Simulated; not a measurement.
# InGa3Se2: from a guess to a relaxed structure, part 3 of 3

Where does this trial cell of InGa3Se2 go when cell and atoms are let free?

DFT PBE, scalar-relativistic, plane waves, PAW. The steps go on from the part before.

### 4 Relaxation on the finer mesh

The end of the coarse run is made exact in the group found at a tolerance of 0.06 Å and reduced to its primitive cell.

input.yaml

```yaml
crystal:
  lattice:
    - [6.3596832571, 0.0, 0.0]
    - [-3.1798416285, 5.5076472607, 0.0]
    - [0.0, 0.0, 4.3132578254]
  atoms:
    - { symbol: In, position: [0.0, 0.0, 0.0] }
    - { symbol: Ga, position: [0.5, 0.0, 0.5] }
    - { symbol: Ga, position: [0.5, 0.5, 0.5] }
    - { symbol: Ga, position: [0.0, 0.5, 0.5] }
    - { symbol: Se, position: [0.3333333333, 0.6666666667, 0.0] }
    - { symbol: Se, position: [0.6666666667, 0.3333333333, 0.0] }
basis:
  ecutwfc: 420
kpoints:
  mp_grid: { grid: [6, 6, 10] }
hamiltonian:
  xc: pbe
scf:
  occupations: { method: gaussian, width: 0.1 }
output:
  forces: true
  stress: true
  eigenvalues: true
relax:
  adjacent_minimum: "off"
  f_tol: 0.01
  max_steps: 80
  cell: { stress_tol: 0.05 }
```

Command:

```sh
$ dft run input.yaml --threads 1 --pin off --max-ram 2560MiB --backend cpu --events-out ev --progress --plain --runs-dir out
```

The log of the run:

```text
Warning: RAYON_NUM_THREADS=1 ignored (pool sized by the plan → 1); use --threads N
Engine: dft, x86_64-unknown-linux-gnu
Pseudopotentials: kind: paw
Pseudopotential: In, paw, valence charge 13, recommended cutoff 420 eV (normal), In.paw
Pseudopotential: Ga, paw, valence charge 13, recommended cutoff 420 eV (normal), Ga.paw
Pseudopotential: Se, paw, valence charge 16, recommended cutoff 420 eV (normal), Se.paw
Functional definition: PBE
  parameter kappa = 0.804
  parameter beta = 0.06672455060314922
  exchange = pbe_x(kappa = kappa, mu = beta*pi^2/3)
  correlation = pbe_c(beta = beta)
Crystal: 6 atoms, lattice volume = 151.080 Å³
Basis set: ecut = 420 eV, 2955 PW (Γ), exchange–correlation on 90×90×60 points (8 copies of the dense FFT grid, shifted against one another)
Bands: 51, of which v1, the nominal top of the filled ones, is band 42 counted from 1 (41 counted from 0)
Symmetry: 24 space group operations
Space group: P6/mmm (ITA 191), of the structure as read, at distance tolerance 5.3e-5 Å
k-points: 42 of 360
Non-local potential: In, projectors of the file, l = 0: 2, l = 1: 2, l = 2: 2, l = 3: 2
Non-local potential: Ga, projectors of the file, l = 0: 2, l = 1: 2, l = 2: 3, l = 3: 1
Non-local potential: Se, projectors of the file, l = 0: 2, l = 1: 2, l = 2: 3, l = 3: 1
PAW form: soft (Blöchl's): semilocal exchange-correlation on the pseudo side does not see the compensation charge
PAW one-centre angular grid: In, 590 points (default); XC on 64 Gauss nodes
PAW one-centre angular grid: Ga, 590 points (default); XC on 64 Gauss nodes
PAW one-centre angular grid: Se, 590 points (default); XC on 64 Gauss nodes
Initial density: superposition of atomic densities (neutral atoms: chi_scale 0, normalization atom), corrected by the library's trained network
Initial wavefunctions: pseudopotential atomic-orbital guess
Functional: x = pbe(κ = 0.804, μ = 0.2195149727645171), c = pbe(β = 0.06672455060314922)
SCF iter   1: F=—  HF=-27885.237177 eV  |F-HF|=—  |Δ(HF+E_count)|=         —  Δρ=1.71e-3  dr2=5.66e-3  ethr=1.77e-3  ⟨swp⟩=7.0  Hψ=7778  notcnv=0  defer=2
preconditioner: auto → Kerker (q_TF=auto, 2.474 Å⁻¹)  [metal: Δε(μ)=0.070 eV  Ē_g=14.089 eV  σ=0.100 eV  W_gap=0.36  n_scr=44 (ndim 8)  ℏωp=24.2 eV  f_vac=0.000  D(μ)=1.32/eV (n_scr^D=6)]
SCF iter   2: F=—  HF=-27885.234690 eV  |F-HF|=—  |Δ(HF+E_count)|=   2.49e-3  Δρ=1.16e-3  dr2=2.91e-3  ethr=6.74e-6  ⟨swp⟩=2.5  Hψ=4097  notcnv=0  defer=5
SCF iter   3: F=—  HF=-27885.234894 eV  |F-HF|=—  |Δ(HF+E_count)|=   2.04e-4  Δρ=6.53e-4  dr2=6.89e-4  ethr=3.47e-6  ⟨swp⟩=2.0  Hψ=3566  notcnv=0  defer=5
SCF iter   4: F=—  HF=-27885.234423 eV  |F-HF|=—  |Δ(HF+E_count)|=   4.71e-4  Δρ=2.80e-4  dr2=1.55e-4  ethr=8.20e-7  ⟨swp⟩=2.0  Hψ=3387  notcnv=0  defer=5
SCF iter   5: F=—  HF=-27885.234409 eV  |F-HF|=—  |Δ(HF+E_count)|=   1.37e-5  Δρ=1.60e-4  dr2=5.18e-5  ethr=1.84e-7  ⟨swp⟩=2.1  Hψ=2887  notcnv=0  defer=5
SCF iter   6: F=—  HF=-27885.234381 eV  |F-HF|=—  |Δ(HF+E_count)|=   2.77e-5  Δρ=7.20e-5  dr2=5.66e-6  ethr=6.16e-8  ⟨swp⟩=2.0  Hψ=3355  notcnv=0  defer=5
SCF iter   7: F=—  HF=-27885.234379 eV  |F-HF|=—  |Δ(HF+E_count)|=   2.42e-6  Δρ=2.91e-5  dr2=1.44e-6  ethr=6.74e-9  ⟨swp⟩=2.0  Hψ=3777  notcnv=0  defer=5
SCF iter   8: F=—  HF=-27885.234379 eV  |F-HF|=—  |Δ(HF+E_count)|=   1.27e-7  Δρ=7.30e-6  dr2=1.85e-7  ethr=1.72e-9  ⟨swp⟩=2.0  Hψ=3772  notcnv=0  defer=5
SCF iter   9: F=-27885.234379 eV  HF=-27885.234379 eV  |F-HF|=1.18e-9  |Δ(HF+E_count)|=   2.95e-8  Δρ=2.75e-6  dr2=1.78e-8  ethr=1.19e-10  ⟨swp⟩=8.2  Hψ=9026  notcnv=0
SCF 1 converged in 9 iterations: F = -27885.234379 eV  dr2 = 1.78e-8
relax step   1: F+E_penalty+E_count = -27885.23437851 eV  Δ(F+E_penalty+E_count) = +0.000e0 eV  max|allowed force component| = 2.544e-17 eV/Å  Δτ_max = 0.0000 Å  P = +0.050 GPa  Ω = 151.080 Å³  (9 SCF iters, dr2 threshold 1.00e-7 eV, accepted)
Crystal: 6 atoms, lattice volume = 150.303 Å³
Basis set: ecut = 420 eV, 2991 PW (Γ), exchange–correlation on 90×90×60 points (8 copies of the dense FFT grid, shifted against one another)
Initial density: handed on by an earlier stage of this run
Initial wavefunctions: those handed on with the density
iter 1 solved again at ethr=2.24e-6 eV; its pass at ethr=3.10e-3 eV (dr2=1.89e-3 eV) is discarded
SCF iter   1: F=—  HF=-27885.273804 eV  |F-HF|=—  |Δ(HF+E_count)|=         —  Δρ=1.08e-3  dr2=1.93e-3  ethr=2.24e-6  ⟨swp⟩=2.0  Hψ=11851  notcnv=0
preconditioner: auto → Resta (q_TF=auto, 2.476 Å⁻¹)  ε∞=4.0  [insulator: Δε(μ)=0.103 eV  Ē_g=14.087 eV  σ=0.100 eV  W_gap=0.53  n_scr=44 (ndim 8)  ℏωp=24.2 eV  f_vac=0.000  D(μ)=1.30/eV (n_scr^D=6)  ε∞_Penn≈4.0]
SCF iter   2: F=—  HF=-27885.273486 eV  |F-HF|=—  |Δ(HF+E_count)|=   3.19e-4  Δρ=6.07e-4  dr2=6.06e-4  ethr=2.24e-6  ⟨swp⟩=1.1  Hψ=2150  notcnv=0
SCF iter   3: F=—  HF=-27885.273401 eV  |F-HF|=—  |Δ(HF+E_count)|=   8.42e-5  Δρ=1.67e-4  dr2=6.95e-5  ethr=7.22e-7  ⟨swp⟩=2.0  Hψ=3816  notcnv=0
SCF iter   4: F=—  HF=-27885.273328 eV  |F-HF|=—  |Δ(HF+E_count)|=   7.30e-5  Δρ=4.85e-5  dr2=5.05e-6  ethr=8.28e-8  ⟨swp⟩=2.0  Hψ=3909  notcnv=0
SCF iter   5: F=—  HF=-27885.273329 eV  |F-HF|=—  |Δ(HF+E_count)|=   5.58e-7  Δρ=2.02e-5  dr2=6.34e-7  ethr=6.01e-9  ⟨swp⟩=2.0  Hψ=3480  notcnv=0
SCF iter   6: F=-27885.273329 eV  HF=-27885.273329 eV  |F-HF|=8.38e-8  |Δ(HF+E_count)|=   4.03e-8  Δρ=9.56e-6  dr2=1.51e-7  ethr=7.14e-10  ⟨swp⟩=5.3  Hψ=8719  notcnv=0
SCF 2 converged in 6 iterations: F = -27885.273329 eV  dr2 = 1.51e-7
relax step   2: F+E_penalty+E_count = -27885.27332882 eV  Δ(F+E_penalty+E_count) = -3.895e-2 eV  max|allowed force component| = 3.392e-17 eV/Å  Δτ_max = 0.0000 Å  P = -0.426 GPa  Ω = 150.303 Å³  energy of the carried Pulay correction = +1.028e-4 eV  (6 SCF iters, dr2 threshold 6.00e-7 eV, accepted)
Crystal: 6 atoms, lattice volume = 148.044 Å³
Basis set: ecut = 420 eV, 2925 PW (Γ), exchange–correlation on 90×90×60 points (8 copies of the dense FFT grid, shifted against one another)
iter 1 solved again at ethr=3.73e-6 eV; its pass at ethr=3.10e-3 eV (dr2=3.13e-3 eV) is discarded
SCF iter   1: F=—  HF=-27885.279503 eV  |F-HF|=—  |Δ(HF+E_count)|=         —  Δρ=9.18e-4  dr2=3.01e-3  ethr=3.73e-6  ⟨swp⟩=2.1  Hψ=10897  notcnv=0
preconditioner: auto → Kerker (q_TF=auto, 2.482 Å⁻¹)  [metal: Δε(μ)=0.055 eV  Ē_g=14.133 eV  σ=0.100 eV  W_gap=0.29  n_scr=44 (ndim 8)  ℏωp=24.4 eV  f_vac=0.000  D(μ)=1.57/eV (n_scr^D=6)]
SCF iter   2: F=—  HF=-27885.278958 eV  |F-HF|=—  |Δ(HF+E_count)|=   5.45e-4  Δρ=4.45e-4  dr2=7.98e-4  ethr=3.58e-6  ⟨swp⟩=1.5  Hψ=2198  notcnv=0
SCF iter   3: F=—  HF=-27885.278772 eV  |F-HF|=—  |Δ(HF+E_count)|=   1.86e-4  Δρ=1.38e-4  dr2=4.97e-5  ethr=9.49e-7  ⟨swp⟩=2.1  Hψ=3826  notcnv=0
SCF iter   4: F=—  HF=-27885.278718 eV  |F-HF|=—  |Δ(HF+E_count)|=   5.39e-5  Δρ=7.86e-5  dr2=1.15e-5  ethr=5.91e-8  ⟨swp⟩=2.0  Hψ=3902  notcnv=0
SCF iter   5: F=—  HF=-27885.278717 eV  |F-HF|=—  |Δ(HF+E_count)|=   1.33e-6  Δρ=2.65e-5  dr2=1.38e-6  ethr=1.37e-8  ⟨swp⟩=2.0  Hψ=3474  notcnv=0
SCF iter   6: F=-27885.278716 eV  HF=-27885.278716 eV  |F-HF|=3.01e-7  |Δ(HF+E_count)|=   7.34e-7  Δρ=1.50e-5  dr2=4.15e-7  ethr=7.14e-10  ⟨swp⟩=7.0  Hψ=9347  notcnv=0
SCF 3 converged in 6 iterations: F = -27885.278716 eV  dr2 = 4.15e-7
relax step   3: F+E_penalty+E_count = -27885.27871566 eV  Δ(F+E_penalty+E_count) = -5.387e-3 eV  max|allowed force component| = 1.388e-17 eV/Å  Δτ_max = 0.0000 Å  P = -0.106 GPa  Ω = 148.044 Å³  energy of the carried Pulay correction = +4.833e-4 eV  (6 SCF iters, dr2 threshold 6.00e-7 eV, accepted)
Crystal: 6 atoms, lattice volume = 147.610 Å³
iter 1 solved again at ethr=1.59e-7 eV; its pass at ethr=3.10e-3 eV (dr2=1.33e-4 eV) is discarded
SCF iter   1: F=—  HF=-27885.279013 eV  |F-HF|=—  |Δ(HF+E_count)|=         —  Δρ=1.70e-4  dr2=1.30e-4  ethr=1.59e-7  ⟨swp⟩=2.0  Hψ=9185  notcnv=0
preconditioner: auto → Kerker (q_TF=auto, 2.484 Å⁻¹)  [metal: Δε(μ)=0.050 eV  Ē_g=14.139 eV  σ=0.100 eV  W_gap=0.27  n_scr=44 (ndim 8)  ℏωp=24.5 eV  f_vac=0.000  D(μ)=1.57/eV (n_scr^D=6)]
SCF iter   2: F=—  HF=-27885.278994 eV  |F-HF|=—  |Δ(HF+E_count)|=   1.87e-5  Δρ=8.20e-5  dr2=3.90e-5  ethr=1.54e-7  ⟨swp⟩=1.4  Hψ=2181  notcnv=0
SCF iter   3: F=—  HF=-27885.278942 eV  |F-HF|=—  |Δ(HF+E_count)|=   5.18e-5  Δρ=3.08e-5  dr2=3.76e-6  ethr=4.64e-8  ⟨swp⟩=2.0  Hψ=3833  notcnv=0
SCF iter   4: F=—  HF=-27885.278941 eV  |F-HF|=—  |Δ(HF+E_count)|=   7.72e-7  Δρ=1.95e-5  dr2=1.16e-6  ethr=4.48e-9  ⟨swp⟩=2.1  Hψ=3892  notcnv=0
SCF iter   5: F=—  HF=-27885.278941 eV  |F-HF|=—  |Δ(HF+E_count)|=   1.70e-7  Δρ=8.24e-6  dr2=1.42e-7  ethr=1.38e-9  ⟨swp⟩=2.0  Hψ=3482  notcnv=0
SCF iter   6: F=-27885.278941 eV  HF=-27885.278941 eV  |F-HF|=2.97e-8  |Δ(HF+E_count)|=   6.63e-8  Δρ=4.90e-6  dr2=3.83e-8  ethr=7.07e-11  ⟨swp⟩=5.0  Hψ=7866  notcnv=0
SCF 4 converged in 6 iterations: F = -27885.278941 eV  dr2 = 3.83e-8
relax step   4: F+E_penalty+E_count = -27885.27894112 eV  Δ(F+E_penalty+E_count) = -2.255e-4 eV  max|allowed force component| = 3.701e-17 eV/Å  Δτ_max = 0.0000 Å  P = -0.008 GPa  Ω = 147.610 Å³  energy of the carried Pulay correction = +5.589e-4 eV  (6 SCF iters, dr2 threshold 5.94e-8 eV, accepted)
Initial wavefunctions: pseudopotential atomic-orbital guess (no wavefunctions were taken with the density)
iter 1 solved again at ethr=1.26e-7 eV; its pass at ethr=3.10e-3 eV (dr2=1.06e-4 eV) is discarded
SCF iter   1: F=—  HF=-27885.277115 eV  |F-HF|=—  |Δ(HF+E_count)|=         —  Δρ=2.90e-4  dr2=3.26e-6  ethr=1.26e-7  ⟨swp⟩=2.3  Hψ=11977  notcnv=0
preconditioner: auto → Kerker (q_TF=auto, 2.484 Å⁻¹)  [metal: Δε(μ)=0.049 eV  Ē_g=14.138 eV  σ=0.100 eV  W_gap=0.27  n_scr=44 (ndim 8)  ℏωp=24.5 eV  f_vac=0.000  D(μ)=1.57/eV (n_scr^D=6)]
SCF iter   2: F=—  HF=-27885.278008 eV  |F-HF|=—  |Δ(HF+E_count)|=   8.93e-4  Δρ=1.49e-4  dr2=1.15e-6  ethr=3.88e-9  ⟨swp⟩=2.0  Hψ=3456  notcnv=0
SCF iter   3: F=—  HF=-27885.278299 eV  |F-HF|=—  |Δ(HF+E_count)|=   2.91e-4  Δρ=2.09e-5  dr2=3.14e-8  ethr=1.37e-9  ⟨swp⟩=2.0  Hψ=3443  notcnv=0
SCF iter   4: F=—  HF=-27885.278304 eV  |F-HF|=—  |Δ(HF+E_count)|=   5.64e-6  Δρ=3.11e-6  dr2=1.49e-8  ethr=3.74e-11  ⟨swp⟩=2.0  Hψ=3907  notcnv=0
SCF iter   5: F=—  HF=-27885.278304 eV  |F-HF|=—  |Δ(HF+E_count)|=   5.31e-8  Δρ=1.09e-6  dr2=5.01e-9  ethr=1.77e-11  ⟨swp⟩=2.0  Hψ=3470  notcnv=0
SCF iter   6: F=—  HF=-27885.278304 eV  |F-HF|=—  |Δ(HF+E_count)|=   3.46e-9  Δρ=8.26e-7  dr2=1.92e-9  ethr=5.96e-12  ⟨swp⟩=3.0  Hψ=3908  notcnv=0
SCF iter   7: F=—  HF=-27885.278304 eV  |F-HF|=—  |Δ(HF+E_count)|=   2.73e-9  Δρ=3.01e-7  dr2=2.90e-10  ethr=2.29e-12  ⟨swp⟩=2.1  Hψ=2405  notcnv=0
SCF iter   8: F=-27885.278304 eV  HF=-27885.278304 eV  |F-HF|=3.27e-11  |Δ(HF+E_count)|=  3.46e-10  Δρ=1.21e-7  dr2=4.19e-11  ethr=1.00e-12  ⟨swp⟩=3.0  Hψ=7977  notcnv=0
SCF 5 converged in 8 iterations: F = -27885.278304 eV  dr2 = 4.19e-11
relax step   5: F+E_penalty+E_count = -27885.27830419 eV  Δ(F+E_penalty+E_count) = +6.369e-4 eV  max|allowed force component| = 3.701e-17 eV/Å  Δτ_max = 0.0000 Å  P = -0.007 GPa  Ω = 147.610 Å³  stress off target by 2.38e-2 GPa  SCF on the basis re-selected at this cell (its energy is not comparable with the rows above)  (8 SCF iters)
basis re-selected at this cell: Δ(F+E_penalty+E_count) = +6.369e-4 eV, ΔP = +0.001 GPa vs the last step (what re-selecting the basis moved, of the pressure what is left beyond the Pulay correction that the steps carried, after the strain that the cell walked since its last selection, with what the two solves' SCF thresholds leave and, on support functions, any second-order correction that the steps lacked; it is no measure of the basis error at this ecutwfc). This SCF's stress stands 2.38e-2 GPa from its target on what of the cell is left free (relax.cell.stress_tol is 5.00e-2 GPa) and its largest allowed force component is 3.70e-17 eV/Å (relax.f_tol is 1.00e-2 eV/Å): within both
SCF converged after 8 iterations
Free energy (F): -27885.278304 eV
Harris-Foulkes:  -27885.278304 eV  (|F-HF|=3.27e-11)
Internal energy: -27885.270440 eV  (E = F + TS)
E sigma→0 (E₀):  -27885.274372 eV
Entropy (-TS):   -0.007865 eV (-1.311 meV/atom)
Fermi energy:    8.025114 eV
--- Per-component energies (eV) ---
  E_band       = -992.735186
  E_kinetic    = 815.469065
  E_local      = -12274.800212  (includes V_loc(G=0)·N_el)
  E_nonlocal   = 441.289716
  E_hartree    = 5782.565835
  E_xc         = -630.994556
  E_vxc        = -467.896566  (∫ρ·V_xc dr)
  E_paw        = -13927.473146  (= ΣΔE_a)
  E_vpaw       = -1071.927471  (= ΣTr[D̂ρ^β])
  E_aug_tail   = -0.001500  (compensation charges beyond the density's cutoff)
  E_ewald      = -8091.325642
  E_smearing   = -0.007865  (= −TS)
  E_closure    = 0.000000  (closes the sum)
  Σ components = -27885.278304   (vs F -27885.278304, Δ=0.00e0)
--- Forces (eV/Å), atoms counted from 1 ---
  atom   1  In    -0.00000000     0.00000000     0.00000000
  atom   2  Ga     0.00000000     0.00000000     0.00000000
  atom   3  Ga    -0.00000000     0.00000000     0.00000000
  atom   4  Ga     0.00000000    -0.00000000     0.00000000
  atom   5  Se    -0.00000000    -0.00000000     0.00000000
  atom   6  Se     0.00000000     0.00000000     0.00000000
  max |Σ_I F_I| component: 2.31e-18 eV/Å
--- Stress (GPa, compression-positive) ---
        0.001512       0.000000       0.000000
        0.000000       0.001512       0.000000
        0.000000       0.000000      -0.023842
  P = ⅓ Tr σ = -0.0069 GPa (-0.069 kbar)
--- Band table (eV; the first three rows and the last of 42) ---
  k-point 0: bands = ["-39.7367", "-39.7362", "-39.7160", "-39.7160", "-39.7158", "-39.7158", "-39.6537", "-39.6537", "-39.6532", "-39.6532", "-6.9455", "-6.8528", "-6.8528", "-6.8455", "-6.8397", "-6.7864", "-6.7864", "-6.7613", "-6.7613", "-6.7354", "-6.7162", "-6.7162", "-6.6930", "-6.6930", "-6.6620", "-6.5491", "-6.5491", "-6.5403", "-6.5280", "-6.5280", "-5.6015", "-4.5692", "2.1311", "2.3083", "2.3083", "3.7710", "4.2746", "4.7075", "4.7075", "5.9111", "7.2843", "8.5562", "8.5562", "9.3921", "9.3921", "10.6362", "10.6362", "11.3309", "12.2482", "12.2482", "14.2582"]
  k-point 1: bands = ["-39.7367", "-39.7362", "-39.7160", "-39.7160", "-39.7158", "-39.7158", "-39.6537", "-39.6537", "-39.6532", "-39.6532", "-6.9360", "-6.8543", "-6.8527", "-6.8527", "-6.8429", "-6.7865", "-6.7865", "-6.7606", "-6.7606", "-6.7355", "-6.7166", "-6.7166", "-6.6917", "-6.6917", "-6.6620", "-6.5495", "-6.5495", "-6.5390", "-6.5296", "-6.5296", "-5.5762", "-4.5235", "1.6618", "2.3793", "2.3793", "3.6295", "4.7801", "4.7801", "5.0701", "5.2072", "7.9160", "7.9160", "8.1395", "9.3144", "9.3144", "10.8048", "11.3519", "11.3519", "11.8697", "11.8697", "14.4521"]
  k-point 2: bands = ["-39.7367", "-39.7362", "-39.7160", "-39.7160", "-39.7158", "-39.7158", "-39.6537", "-39.6537", "-39.6532", "-39.6532", "-6.9143", "-6.8909", "-6.8524", "-6.8524", "-6.8337", "-6.7867", "-6.7867", "-6.7586", "-6.7586", "-6.7359", "-6.7176", "-6.7176", "-6.6883", "-6.6883", "-6.6620", "-6.5506", "-6.5506", "-6.5357", "-6.5336", "-6.5336", "-5.5042", "-4.4026", "0.8258", "2.5926", "2.5926", "3.6939", "4.2571", "4.9930", "4.9930", "6.3741", "6.8536", "6.8536", "9.0071", "9.0071", "9.5367", "9.8862", "11.3621", "11.3621", "12.6048", "12.6048", "14.5758"]
  k-point 41: bands = ["-39.7364", "-39.7364", "-39.7161", "-39.7159", "-39.7159", "-39.7158", "-39.6539", "-39.6535", "-39.6535", "-39.6530", "-6.8808", "-6.8808", "-6.8296", "-6.8060", "-6.8060", "-6.7793", "-6.7793", "-6.7763", "-6.7578", "-6.7578", "-6.7566", "-6.7325", "-6.7269", "-6.7269", "-6.6962", "-6.5493", "-6.5493", "-6.5417", "-6.5417", "-6.5161", "-4.6828", "-4.6828", "0.5020", "0.5020", "2.5435", "3.4111", "4.9098", "4.9098", "5.6002", "7.0072", "7.0072", "7.2041", "7.6540", "10.9192", "10.9192", "11.1616", "11.1616", "12.3138", "12.6878", "12.6878", "12.7916"]
--- Relaxed structure (4 steps of the walk, 4 accepted, 1 SCFs on fresh bases) ---
  F+E_penalty+E_count = -27885.27830419 eV   max|allowed force component| = 3.701e-17 eV/Å   (the final SCF, on the basis selected at the relaxed cell)
  cell:  # Å, volume = 147.6098 Å³
    - [6.198620448160656, -2.8136579986211832e-11, -1.7397958303679818e-46]
    - [-3.099310224055961, 5.368162776538878, 3.319349727199317e-35]
    - [2.0796119298696133e-34, 0.0, 4.436029215364566]
  atoms:
    - { symbol: In, position: [-3.5680353178185697e-36, 6.289435094932326e-35, 6.452553456950179e-35] }
    - { symbol: Ga, position: [0.5, 4.0389678347315804e-28, 0.5] }
    - { symbol: Ga, position: [0.49999999999999994, 0.5, 0.5] }
    - { symbol: Ga, position: [-5.551115123125783e-17, 0.5, 0.5] }
    - { symbol: Se, position: [0.3333333333333333, 0.6666666666666669, 1.0411876692435753e-34] }
    - { symbol: Se, position: [0.6666666666666667, 0.3333333333333333, 1.0411876692435753e-34] }
```

Wall time 64 s (1 thread of Intel Xeon Platinum 8488C (Sapphire Rapids), shared host); peak memory 0.64 GiB.

Step by step:

| step | E - E(step 1) (eV/cell) | largest force component (eV/Å) | pressure (GPa) | volume (Å³) |
| --- | --- | --- | --- | --- |
| 1 | 0.0000 | 0.0000 | 0.05 | 151.08 |
| 2 | -0.0389 | 0.0000 | -0.43 | 150.30 |
| 3 | -0.0443 | 0.0000 | -0.11 | 148.04 |
| 4 | -0.0446 | 0.0000 | -0.01 | 147.61 |
| 5 | -0.0439 | 0.0000 | -0.01 | 147.61 |

Step 1 is the start. Step 5 repeats the geometry before it on a plane-wave basis chosen anew for that cell, so its energy need not be comparable with the rows above.

|  | before | after | change |
| --- | --- | --- | --- |
| a (Å) | 6.360 | 6.199 | -2.5 % |
| b (Å) | 6.360 | 6.199 | -2.5 % |
| c (Å) | 4.313 | 4.436 | +2.8 % |
| volume (Å³/atom) | 25.18 | 24.60 | -2.3 % |
| shortest distance (Å) | 2.832 | 2.850 | +0.6 % |
| space group (0.01 Å) | P6/mmm | P6/mmm | same |

The run keeps the 24 symmetry operations of the start, so it could not have lowered the symmetry.

### 5 Variant: n_extra_bands 32

input.yaml: that of step 4 with these lines changed.

```diff
@@ -20,6 +20,7 @@
   occupations: { method: gaussian, width: 0.1 }
+  n_extra_bands: 32
 output:
   forces: true
+  eigenvalues: true
   stress: true
-  eigenvalues: true
 relax:
```

Command:

```sh
$ dft run input.yaml --threads 1 --pin off --max-ram 2560MiB --backend cpu --events-out ev --progress --plain --runs-dir out
```

The log of the run, cut to the lines that bear on the results:

```text
Warning: RAYON_NUM_THREADS=1 ignored (pool sized by the plan → 1); use --threads N
scf.n_extra_bands = 32 over 42 filled bands (N_el = 84.0): the run solves 74 bands
[...]
Pseudopotentials: kind: paw
Pseudopotential: In, paw, valence charge 13, recommended cutoff 420 eV (normal), In.paw
Pseudopotential: Ga, paw, valence charge 13, recommended cutoff 420 eV (normal), Ga.paw
Pseudopotential: Se, paw, valence charge 16, recommended cutoff 420 eV (normal), Se.paw
[...]
  atoms:
    - { symbol: In, position: [7.941881014371827e-35, 2.634763350622168e-35, 5.794664808102286e-35] }
    - { symbol: Ga, position: [0.5, -4.842464262518694e-36, 0.49999999999999994] }
    - { symbol: Ga, position: [0.5, 0.5000000000000001, 0.49999999999999994] }
    - { symbol: Ga, position: [-5.551115123125783e-17, 0.5, 0.49999999999999994] }
    - { symbol: Se, position: [0.3333333333333333, 0.6666666666666669, 7.650415887730115e-35] }
    - { symbol: Se, position: [0.6666666666666667, 0.3333333333333333, 3.7434185099822365e-35] }
```

Wall time 91 s (1 thread of Intel Xeon Platinum 8488C (Sapphire Rapids), shared host); peak memory 0.73 GiB.

```csv
run,ending,energy change,pressure (GPa),gap (eV),force (eV/Å),cycles,time
step 4,converged,0,0.0,0.00,0.00,-,64 s
variant,converged,0.0 meV/atom,0.0,0.00,0.00,-,91 s
```

Energy and cycle count are those of the reference, so the change (band count) left the result and the number of cycles as they were. Cost: 91 s against 64 s.

### 6 Results

What follows sums up all 3 parts. Changes of volume or cell count from the first structure of part 1.

| quantity | value |
| --- | --- |
| symmetry at the end (tolerance 0.05 Å) | space group P6/mmm (No. 191) |
| conventional cell | a = 6.199 Å, b = 6.199 Å, c = 4.436 Å, α = 90.00°, β = 90.00°, γ = 120.00° |
| volume | 24.60 Å³/atom |
| energy over the elements | -0.04 eV/atom |
| gap on the mesh | none (metal) |

In words: The space group P6/mmm (No. 191) is kept, and the volume per atom grows by 9.7 % from the first guess. The formation energy of this structure is too near zero to say whether it is bound against the elements. No finished test with a distortion of lower symmetry is shown, so the end may be a saddle point. The final runs have no spin polarisation, so no magnetic state was tried and one may lie lower.
